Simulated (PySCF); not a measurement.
# C3H11GeNO: runs on many settings, part 2 of 2

PySCF 2.14.0. Atoms count from 0. Earlier steps stand in the parts before.

**5. Shielding tensors: PBE0/pcSseg-1**

Job settings and geometry (Å):

```
{"job": {"kind": "nmr", "xc": "PBE0", "basis": "pcSseg-1", "pop": true, "scf": {"conv": 1e-15, "max_cycle": 89}, "gauge": [0, 0, 0]}, "charge": 0, "multiplicity": 1}
C     -2.959298    -0.059587    -0.130999
C     -1.550225    -0.635470    -0.096823
C     -0.492945     0.462644    -0.047862
O      0.782935    -0.139705    -0.016785
Ge     2.358961     0.653274     0.039738
N      3.593206    -0.654639     0.059562
H     -3.693313    -0.860653    -0.166470
H     -3.147498     0.543615     0.754412
H     -3.093812     0.570670    -1.007238
H     -1.426461    -1.274728     0.779117
H     -1.372860    -1.247998    -0.982583
H     -0.587649     1.110121    -0.928440
H     -0.643572     1.084209     0.843571
H      2.555459     1.497775    -1.189934
H      2.483603     1.466806     1.299358
H      3.617171    -1.242152    -0.763455
H      3.569300    -1.262152     0.867917
```

Method: common gauge origin PBE0/pcSseg-1 NMR shielding, non-relativistic, gas phase.

The program printed:

```text
final grid: 127960 points
cycle   1  E = -2326.9727166735  dE = -1.672e-01  |g| = 1.162e+00  |ddm| = 3.587e+00
cycle   2  E = -2326.7183671288  dE =  2.543e-01  |g| = 1.618e+00  |ddm| = 1.943e+00
cycle   3  E = -2327.1235633827  dE = -4.052e-01  |g| = 2.688e-01  |ddm| = 1.486e+00
cycle   4  E = -2327.1354143587  dE = -1.185e-02  |g| = 8.370e-02  |ddm| = 2.377e-01
cycle   5  E = -2327.1364437401  dE = -1.029e-03  |g| = 2.075e-02  |ddm| = 6.984e-02
cycle   6  E = -2327.1365303890  dE = -8.665e-05  |g| = 5.870e-03  |ddm| = 1.696e-02
cycle   7  E = -2327.1365366502  dE = -6.261e-06  |g| = 8.364e-04  |ddm| = 4.391e-03
cycle   8  E = -2327.1365368046  dE = -1.544e-07  |g| = 2.576e-04  |ddm| = 1.013e-03
cycle   9  E = -2327.1365368200  dE = -1.535e-08  |g| = 6.896e-05  |ddm| = 2.610e-04
cycle  10  E = -2327.1365368212  dE = -1.182e-09  |g| = 1.405e-05  |ddm| = 6.712e-05
cycle  11  E = -2327.1365368212  dE = -3.547e-11  |g| = 3.702e-06  |ddm| = 1.411e-05
cycle  12  E = -2327.1365368212  dE =  3.638e-12  |g| = 3.907e-06  |ddm| = 5.595e-06
cycle  13  E = -2327.1365368212  dE =  3.638e-12  |g| = 1.775e-07  |ddm| = 2.682e-06
cycle  14  E = -2327.1365368212  dE = -1.546e-11  |g| = 1.064e-07  |ddm| = 2.678e-07
cycle  15  E = -2327.1365368212  dE =  3.638e-12  |g| = 3.884e-08  |ddm| = 1.061e-07
cycle  16  E = -2327.1365368212  dE = -2.728e-12  |g| = 1.008e-08  |ddm| = 2.024e-08
cycle  17  E = -2327.1365368212  dE = -9.095e-13  |g| = 9.123e-09  |ddm| = 1.083e-08
cycle  18  E = -2327.1365368212  dE = -3.638e-12  |g| = 6.295e-09  |ddm| = 2.654e-09
cycle  19  E = -2327.1365368212  dE =  9.095e-13  |g| = 5.471e-09  |ddm| = 1.763e-09
cycle  20  E = -2327.1365368212  dE =  9.095e-13  |g| = 3.492e-09  |ddm| = 1.326e-09
cycle  21  E = -2327.1365368212  dE = -2.728e-12  |g| = 3.440e-09  |ddm| = 1.114e-09
cycle  22  E = -2327.1365368212  dE =  6.366e-12  |g| = 4.104e-09  |ddm| = 2.108e-09
cycle  23  E = -2327.1365368212  dE = -9.095e-13  |g| = 5.817e-09  |ddm| = 5.232e-09
cycle  24  E = -2327.1365368212  dE = -4.547e-12  |g| = 4.842e-09  |ddm| = 4.968e-09
cycle  25  E = -2327.1365368212  dE =  3.638e-12  |g| = 4.581e-09  |ddm| = 1.344e-09
cycle  26  E = -2327.1365368212  dE = -1.819e-12  |g| = 2.466e-09  |ddm| = 1.542e-09
cycle  27  E = -2327.1365368212  dE =  9.095e-13  |g| = 1.345e-09  |ddm| = 9.543e-10
cycle  28  E = -2327.1365368212  dE =  2.728e-12  |g| = 9.632e-10  |ddm| = 6.971e-10
cycle  29  E = -2327.1365368212  dE =  3.638e-12  |g| = 1.101e-09  |ddm| = 3.753e-10
cycle  30  E = -2327.1365368212  dE = -7.276e-12  |g| = 1.268e-09  |ddm| = 3.311e-10
cycle  31  E = -2327.1365368212  dE =  3.638e-12  |g| = 1.752e-09  |ddm| = 4.283e-10
cycle  32  E = -2327.1365368212  dE = -3.638e-12  |g| = 1.720e-09  |ddm| = 9.027e-10
cycle  33  E = -2327.1365368212  dE =  6.366e-12  |g| = 9.792e-10  |ddm| = 7.854e-10
cycle  34  E = -2327.1365368212  dE = -7.276e-12  |g| = 8.222e-10  |ddm| = 6.118e-10
cycle  35  E = -2327.1365368212  dE =  4.547e-12  |g| = 8.928e-10  |ddm| = 2.888e-10
cycle  36  E = -2327.1365368212  dE = -4.547e-12  |g| = 8.202e-10  |ddm| = 1.884e-10
cycle  37  E = -2327.1365368212  dE =  2.728e-12  |g| = 6.354e-10  |ddm| = 1.905e-10
cycle  38  E = -2327.1365368212  dE = -3.638e-12  |g| = 4.551e-10  |ddm| = 1.940e-10
cycle  39  E = -2327.1365368212  dE =  5.457e-12  |g| = 3.457e-10  |ddm| = 1.903e-10
cycle  40  E = -2327.1365368212  dE = -9.095e-13  |g| = 4.789e-10  |ddm| = 2.274e-10
cycle  41  E = -2327.1365368212  dE = -5.457e-12  |g| = 5.280e-10  |ddm| = 2.135e-10
cycle  42  E = -2327.1365368212  dE =  3.638e-12  |g| = 4.642e-10  |ddm| = 1.631e-10
cycle  43  E = -2327.1365368212  dE =  3.638e-12  |g| = 3.231e-10  |ddm| = 1.587e-10
cycle  44  E = -2327.1365368212  dE = -7.276e-12  |g| = 2.284e-10  |ddm| = 1.401e-10
cycle  45  E = -2327.1365368212  dE =  6.366e-12  |g| = 2.207e-10  |ddm| = 1.078e-10
cycle  46  E = -2327.1365368212  dE = -9.095e-13  |g| = 2.361e-10  |ddm| = 7.602e-11
cycle  47  E = -2327.1365368212  dE = -9.095e-13  |g| = 2.287e-10  |ddm| = 6.115e-11
cycle  48  E = -2327.1365368212  dE =  0.000e+00  |g| = 1.953e-10  |ddm| = 6.174e-11
converged SCF energy = -2327.1365368212

GIAO shielding tensors (ppm)
atom      isotropic    diamagn.    paramagn.     s11        s22        s33       span
  0 C      193.723     317.177    -123.454    181.563    194.079    205.527     23.963
  1 C      207.408     438.075    -230.667    177.358    212.921    231.946     54.588
  2 C      204.512     504.478    -299.966    151.507    215.959    246.070     94.564
  3 O      453.837     737.849    -284.012    288.348    492.627    580.538    292.190
  4 Ge    1364.040    2851.230   -1487.190   1241.152   1368.845   1482.124    240.972
  5 N      142.980     254.739    -111.759     65.308     67.534    296.098    230.790
  6 H       24.678     -71.823      96.501     11.209     17.330     45.495     34.286
  7 H       44.275      33.201      11.074     17.717     45.946     69.161     51.444
  8 H       43.517      28.893      14.624     16.369     44.892     69.290     52.921
  9 H       67.387     117.575     -50.187     32.129     80.006     90.027     57.897
 10 H       66.494     112.754     -46.260     30.617     78.606     90.259     59.642
 11 H       85.605     146.322     -60.717     26.182    106.737    123.896     97.714
 12 H       86.710     151.423     -64.713     27.787    108.132    124.212     96.426
 13 H      -27.704     -31.268       3.564   -190.320    -64.469    171.677    361.997
 14 H      -21.843     -22.184       0.341   -185.437    -55.748    175.656    361.093
 15 H       -2.431     -33.970      31.539    -76.278    -30.904     99.888    176.166
 16 H       -0.780     -28.225      27.445    -74.693    -28.277    100.630    175.323
```

Run time: 72 s. Hardware: 1 thread of Intel Xeon Platinum 8259CL at 2.50GHz, shared host; peak memory 0.8 GiB.

A normal end doesn't make this result sound: a common gauge origin replaces GIAOs, so the shieldings depend on where the origin lies. Its shieldings differ from those of step 2 (PBE0/pcSseg-1) by up to 168 ppm (O3).

**6. Shielding tensors: PBE/ANO-RCC-VDZP**

Settings changed since step 5:

```diff
@@ -1,2 +1,2 @@
-{"job": {"kind": "nmr", "xc": "PBE0", "basis": "pcSseg-1", "pop": true, "scf": {"conv": 1e-15, "max_cycle": 89}, "gauge": [0, 0, 0]}, "charge": 0, "multiplicity": 1}
+{"job": {"kind": "nmr", "xc": "PBE", "basis": "ANO-RCC-VDZP", "pop": false, "scf": {"guess": "vsap"}}, "charge": 0, "multiplicity": 1}
 C     -2.959298    -0.059587    -0.130999
```

Level: GIAO PBE/ANO-RCC-VDZP NMR shielding, non-relativistic, gas phase.

ANO-RCC is contracted for a relativistic Hamiltonian, so without one its core functions misfit and properties at heavier nuclei are off.

The program printed:

```text
final grid: 127960 points
cycle   1  E = -2300.1328745888  dE =  1.226e+01  |g| = 5.694e+00  |ddm| = 2.044e+01
cycle   2  E = -2278.4772615046  dE =  2.166e+01  |g| = 9.521e+00  |ddm| = 2.221e+01
cycle   3  E = -2310.5490123737  dE = -3.207e+01  |g| = 3.826e+00  |ddm| = 9.482e+00
cycle   4  E = -2313.3718815435  dE = -2.823e+00  |g| = 1.806e+00  |ddm| = 3.943e+00
cycle   5  E = -2314.1089846574  dE = -7.371e-01  |g| = 6.726e-01  |ddm| = 1.903e+00
cycle   6  E = -2314.1452103454  dE = -3.623e-02  |g| = 5.295e-01  |ddm| = 1.114e+00
cycle   7  E = -2314.2063222038  dE = -6.111e-02  |g| = 1.332e-01  |ddm| = 5.975e-01
cycle   8  E = -2314.2095363241  dE = -3.214e-03  |g| = 3.591e-02  |ddm| = 1.532e-01
cycle   9  E = -2314.2096695330  dE = -1.332e-04  |g| = 2.238e-02  |ddm| = 5.637e-02
cycle  10  E = -2314.2097784090  dE = -1.089e-04  |g| = 3.782e-03  |ddm| = 2.905e-02
cycle  11  E = -2314.2097806807  dE = -2.272e-06  |g| = 1.663e-03  |ddm| = 4.554e-03
cycle  12  E = -2314.2097813113  dE = -6.307e-07  |g| = 2.044e-04  |ddm| = 1.953e-03
cycle  13  E = -2314.2097813217  dE = -1.036e-08  |g| = 7.054e-05  |ddm| = 3.159e-04
cycle  14  E = -2314.2097813227  dE = -1.050e-09  |g| = 1.930e-05  |ddm| = 9.461e-05
cycle  15  E = -2314.2097813228  dE = -6.730e-11  |g| = 7.166e-06  |ddm| = 2.509e-05
converged SCF energy = -2314.2097813228

GIAO shielding tensors (ppm)
atom      isotropic    diamagn.    paramagn.     s11        s22        s33       span
  0 C      176.256     236.697     -60.440    169.030    170.394    189.345     20.315
  1 C      153.373     241.617     -88.244    134.895    155.236    169.989     35.094
  2 C      113.530     239.703    -126.173     79.062    100.455    161.072     82.011
  3 O      253.463     399.836    -146.373    196.436    267.986    295.968     99.532
  4 Ge    1770.648    2824.468   -1053.819   1636.214   1673.767   2001.964    365.749
  5 N      241.451     316.103     -74.652    220.165    238.652    265.535     45.369
  6 H       30.522      26.647       3.875     26.225     28.158     37.183     10.958
  7 H       31.007      28.985       2.022     26.964     29.319     36.737      9.773
  8 H       31.009      28.895       2.115     26.966     29.324     36.738      9.772
  9 H       29.949      32.565      -2.616     25.885     30.300     33.664      7.779
 10 H       29.949      32.448      -2.500     25.885     30.297     33.664      7.778
 11 H       27.840      32.419      -4.579     22.662     28.343     32.516      9.854
 12 H       27.840      32.522      -4.682     22.661     28.347     32.511      9.850
 13 H       26.602      29.417      -2.815     19.697     21.503     38.607     18.910
 14 H       26.600      29.443      -2.843     19.693     21.500     38.608     18.915
 15 H       31.007      32.100      -1.093     23.644     26.927     42.449     18.805
 16 H       31.008      32.138      -1.130     23.644     26.929     42.450     18.806
```

Run time: 2.6 min. Hardware: 1 thread of Intel Xeon Platinum 8259CL at 2.50GHz, shared host; peak memory 0.68 GiB.

Key values: δ C2 72.7, C1 32.8, C0 10.0, O3 78.3, H13 5.09, H11 3.85 ppm (means over like atoms).

**7. Run by run: NMR shifts**

Shifts (ppm) of some atoms, chosen among heavy atoms and hydrogens apart, means over like atoms, with basis size and wall time:

```csv
run,C2,C1,C0,H11,H15,O3,N5,functions,time
PBE0/pcSseg-1,71.3,31.2,11.3,3.70,0.79,50.1,19.8,181,38 s
PBE/ANO-RCC-VDZP,72.7,32.8,10.0,3.85,0.69,78.3,34.1,152,2.6 min
```

**8. What came out**

What follows sums up all 2 parts.

| quantity | value |
| --- | --- |
| ¹³C shifts against TMS (PBE0/pcSseg-1) | 71.3, 31.2, 11.3 ppm |
| ¹H shifts against TMS (PBE0/pcSseg-1, means over atoms taken as alike) | 5.00, 3.70, 1.71, 0.87, 0.79 ppm |
| ¹⁷O shifts against H2O (PBE0/pcSseg-1) | 50.1 ppm |
| ⁷³Ge shifts against GeMe4 (PBE0/pcSseg-1) | -10 ppm |
| ¹⁵N shifts against NH3 (PBE0/pcSseg-1) | 19.8 ppm |
| lowest singlet (PBE0/def2-SVPD) | 6.72 eV (184 nm), f = 0.043 |
| lowest triplet | 6.33 eV |
| range of the shift of O3 | 50.1 to 78.3 ppm |
| property runs in this session | 5, of which 0 failed and 2 gave unsound results |

In words: Single values in the summary come from the first sound run of each kind (PBE0/pcSseg-1; PBE0/def2-SVPD), which need not be the best level. The most deshielded carbon is C2 (sp3 CH2 bonded to O), at 71.3 ppm: pulled downfield by the heteroatom. At PBE0/pcSseg-1: The largest span, 238 ppm, is at Ge4, where the paramagnetic term is -1416 ppm. The lowest singlet, at 6.72 eV, is HOMO−1→LUMO 0.95 and is weak. The lowest triplet lies 0.39 eV below the lowest singlet (triplets in Tamm-Dancoff, singlets in full TDDFT). Among the atoms with a shift in every run: In ppm, O3 moves most: its shift spreads over 28.2 ppm, from 50.1 (PBE0/pcSseg-1) to 78.3 (PBE/ANO-RCC-VDZP). Spin-orbit coupling is left out, which matters for shieldings and couplings at and beside the heavy atoms.
